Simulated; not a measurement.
# B3C2Br: what a guessed cell relaxes into, part 4 of 4

The task: take a trial cell of B3C2Br to zero force and stress.

DFT PBE, scalar-relativistic, plane waves, PAW.

### 8 Changing settings: ecutwfc 44.1 Ry

File input.yaml:

```yaml
crystal:
  lattice:
    - [4.9043907169, 0.0, 0.0]
    - [-2.4521953585, 4.2473269509, 0.0]
    - [0.0, 0.0, 2.5097082628]
  atoms:
    - { symbol: B, position: [0.5, 0.0, 0.5] }
    - { symbol: B, position: [0.5, 0.5, 0.5] }
    - { symbol: B, position: [0.0, 0.5, 0.5] }
    - { symbol: C, position: [0.3333333333, 0.6666666667, 0.0] }
    - { symbol: C, position: [0.6666666667, 0.3333333333, 0.0] }
    - { symbol: Br, position: [0.0, 0.0, 0.0] }
basis:
  ecutwfc: "44.1 Ry"
kpoints:
  mp_grid: { grid: [12, 12, 14] }
hamiltonian:
  xc: pbe
scf:
  occupations: { method: gaussian, width: 0.1 }
output:
  forces: true
  eigenvalues: true
  stress: true
```

The run is started by

```console
$ dft run input.yaml --threads 1 --pin off --max-ram 2560MiB --backend cpu --events-out ev --progress --plain --runs-dir out
```

What it wrote:

```text
Warning: RAYON_NUM_THREADS=1 ignored (pool sized by the plan → 1); use --threads N
Engine: dft, aarch64-unknown-linux-gnu
Pseudopotentials: kind: paw
Pseudopotential: B, paw, valence charge 3, recommended cutoff 420 eV (normal), B.paw
Pseudopotential: C, paw, valence charge 4, recommended cutoff 420 eV (normal), C.paw
Pseudopotential: Br, paw, valence charge 7, recommended cutoff 420 eV (normal), Br.paw
Functional definition: PBE
  parameter kappa = 0.804
  parameter beta = 0.06672455060314922
  exchange = pbe_x(kappa = kappa, mu = beta*pi^2/3)
  correlation = pbe_c(beta = beta)
Crystal: 6 atoms, lattice volume = 52.279 Å³
Basis set: ecut = 600.0110667240353 eV, 1691 PW (Γ), exchange–correlation on 80×80×48 points (8 copies of the dense FFT grid, shifted against one another)
Bands: 18, of which v1, the nominal top of the filled ones, is band 12 counted from 1 (11 counted from 0)
Symmetry: 24 space group operations
Space group: P6/mmm (ITA 191), of the structure as read, at distance tolerance 3.7e-5 Å
k-points: 152 of 2016
Non-local potential: B, projectors of the file, l = 0: 2, l = 1: 2, l = 2: 1
Non-local potential: C, projectors of the file, l = 0: 2, l = 1: 2, l = 2: 1
Non-local potential: Br, projectors of the file, l = 0: 2, l = 1: 2, l = 2: 2
PAW form: soft (Blöchl's): semilocal exchange-correlation on the pseudo side does not see the compensation charge
PAW one-centre angular grid: B, 110 points (default); XC on 64 Gauss nodes
PAW one-centre angular grid: C, 110 points (default); XC on 64 Gauss nodes
PAW one-centre angular grid: Br, 110 points (default); XC on 64 Gauss nodes
Initial density: superposition of atomic densities (neutral atoms: chi_scale 0, normalization atom), corrected by the library's trained network
Initial wavefunctions: pseudopotential atomic-orbital guess
Functional: x = pbe(κ = 0.804, μ = 0.2195149727645171), c = pbe(β = 0.06672455060314922)
SCF iter   1: F=—  HF=-3741.131914 eV  |F-HF|=—  |Δ(HF+E_count)|=         —  Δρ=1.03e-2  dr2=6.02e-2  ethr=1.77e-3  ⟨swp⟩=6.5  Hψ=15753  notcnv=0
preconditioner: auto → none  [metal: Δε(μ)=0.008 eV  Ē_g=10.465 eV  σ=0.100 eV  W_gap=0.05  n_scr=6 (ndim 8)  ℏωp=25.2 eV  f_vac=0.000  D(μ)=1.10/eV (n_scr^D=6)  sad-step TF]
SCF iter   2: F=—  HF=-3741.125369 eV  |F-HF|=—  |Δ(HF+E_count)|=   6.54e-3  Δρ=5.88e-3  dr2=2.19e-2  ethr=2.51e-4  ⟨swp⟩=1.3  Hψ=4107  notcnv=0
SCF iter   3: F=—  HF=-3741.121704 eV  |F-HF|=—  |Δ(HF+E_count)|=   3.67e-3  Δρ=4.21e-4  dr2=4.83e-5  ethr=9.11e-5  ⟨swp⟩=2.7  Hψ=4553  notcnv=0
SCF iter   4: F=—  HF=-3741.121704 eV  |F-HF|=—  |Δ(HF+E_count)|=   1.91e-7  Δρ=7.52e-5  dr2=2.16e-6  ethr=2.01e-7  ⟨swp⟩=3.1  Hψ=5287  notcnv=0
iter 5 did not close the SCF: its close was put off for the readings that it lacked (scf_convergence_deferred on its scf_iter line)
SCF iter   5: F=-3741.121705 eV  HF=-3741.121705 eV  |F-HF|=3.43e-8  |Δ(HF+E_count)|=   1.87e-7  Δρ=1.34e-5  dr2=7.79e-8  ethr=9.02e-9  ⟨swp⟩=2.1  Hψ=4392  notcnv=0
SCF iter   6: F=-3741.121705 eV  HF=-3741.121705 eV  |F-HF|=2.30e-10  |Δ(HF+E_count)|=   6.02e-9  Δρ=2.63e-6  dr2=2.36e-9  ethr=3.25e-10  ⟨swp⟩=7.8  Hψ=16602  notcnv=0
SCF 1 converged in 6 iterations: F = -3741.121705 eV  dr2 = 2.36e-9
SCF converged after 6 iterations
Free energy (F): -3741.121705 eV
Harris-Foulkes:  -3741.121705 eV  (|F-HF|=2.30e-10)
Internal energy: -3741.115720 eV  (E = F + TS)
E sigma→0 (E₀):  -3741.118712 eV
Entropy (-TS):   -0.005984 eV (-0.997 meV/atom)
Fermi energy:    11.047642 eV
--- Per-component energies (eV) ---
  E_band       = 95.818947
  E_kinetic    = 436.494881
  E_local      = -245.978015  (includes V_loc(G=0)·N_el)
  E_nonlocal   = 162.623697
  E_hartree    = 52.196072
  E_xc         = -452.245078
  E_vxc        = -331.501448  (∫ρ·V_xc dr)
  E_paw        = -2678.636337  (= ΣΔE_a)
  E_vpaw       = -30.212109  (= ΣTr[D̂ρ^β])
  E_aug_tail   = 0.000001  (compensation charges beyond the density's cutoff)
  E_ewald      = -1015.570942
  E_smearing   = -0.005984  (= −TS)
  E_closure    = 0.000000  (closes the sum)
  Σ components = -3741.121705   (vs F -3741.121705, Δ=0.00e0)
--- Forces (eV/Å), atoms counted from 1 ---
  atom   1  B      0.00000000    -0.00000000     0.00000000
  atom   2  B     -0.00000000    -0.00000000     0.00000000
  atom   3  B      0.00000000     0.00000000    -0.00000000
  atom   4  C      0.00000000     0.00000000     0.00000000
  atom   5  C     -0.00000000    -0.00000000    -0.00000000
  atom   6  Br    -0.00000000    -0.00000000    -0.00000000
  max |Σ_I F_I| component: 4.63e-18 eV/Å
--- Stress (GPa, compression-positive) ---
        0.019529      -0.000000      -0.000000
       -0.000000       0.019529      -0.000000
       -0.000000      -0.000000       0.008332
  P = ⅓ Tr σ = 0.0158 GPa (0.158 kbar)
--- Band table (eV; the first three rows and the last of 152) ---
  k-point 0: bands = ["-7.9193", "-3.6860", "-1.9272", "2.1671", "2.1671", "2.5364", "2.5364", "9.7150", "9.7466", "9.7466", "13.3393", "13.9860", "15.4807", "15.6928", "16.2861", "16.2861", "17.2929", "17.2929"]
  k-point 1: bands = ["-7.8145", "-3.5931", "-1.8285", "2.2512", "2.2512", "2.6489", "2.6489", "9.0276", "9.8402", "9.8402", "12.6538", "13.0785", "15.7639", "15.7921", "16.1694", "16.1694", "16.5817", "16.5817"]
  k-point 2: bands = ["-7.5021", "-3.3162", "-1.5327", "2.5010", "2.5010", "2.9852", "2.9852", "7.4334", "10.1153", "10.1153", "11.1246", "11.2503", "15.1630", "15.1630", "15.7251", "15.7251", "15.9704", "16.2785"]
  k-point 151: bands = ["-3.7539", "-0.0884", "-0.0884", "1.2820", "1.2820", "1.7456", "5.2261", "7.4884", "7.4884", "9.3332", "9.8021", "9.8021", "10.8277", "10.8277", "11.9740", "14.6502", "15.3269", "15.3832"]
```

It took 12 s on 1 thread of Arm Neoverse V2, shared host; peak memory 0.47 GiB.

```tsv
run	ending	energy change	pressure (GPa)	gap (eV)	force (eV/Å)	cycles	time
step 7	converged	0	0.0	0.00	0.00	-	35 s
variant	converged	-1.4 meV/atom	0.0	0.00	0.00	6	12 s
```

Changing the cutoff moves the energy by -1.4 meV/atom. More plane waves (600.011 against 420 eV) lower the energy, so the reference carries about that much basis error.

### 9 Outcome

What follows sums up all 4 parts. Changes of volume or cell count from the first structure of part 1.

```
                              quantity                                                                       value
symmetry at the end (tolerance 0.05 Å)                                                space group P6/mmm (No. 191)
                     conventional cell  a = 4.904 Å, b = 4.904 Å, c = 2.510 Å, α = 90.00°, β = 90.00°, γ = 120.00°
                                volume                                                                8.71 Å³/atom
              energy over the elements                                                               +1.95 eV/atom
                       gap on the mesh                                                                none (metal)
```

What this shows: The space group P6/mmm (No. 191) is kept, and the volume per atom shrinks by 32.0 % from the first guess. With a positive formation energy it can't be a ground state. No finished test with a distortion of lower symmetry is shown, so the end may be a saddle point. A spin-polarised run here lost its starting moments, which speaks against magnetism, though one start doesn't rule it out. Other magnetic orders were not searched.
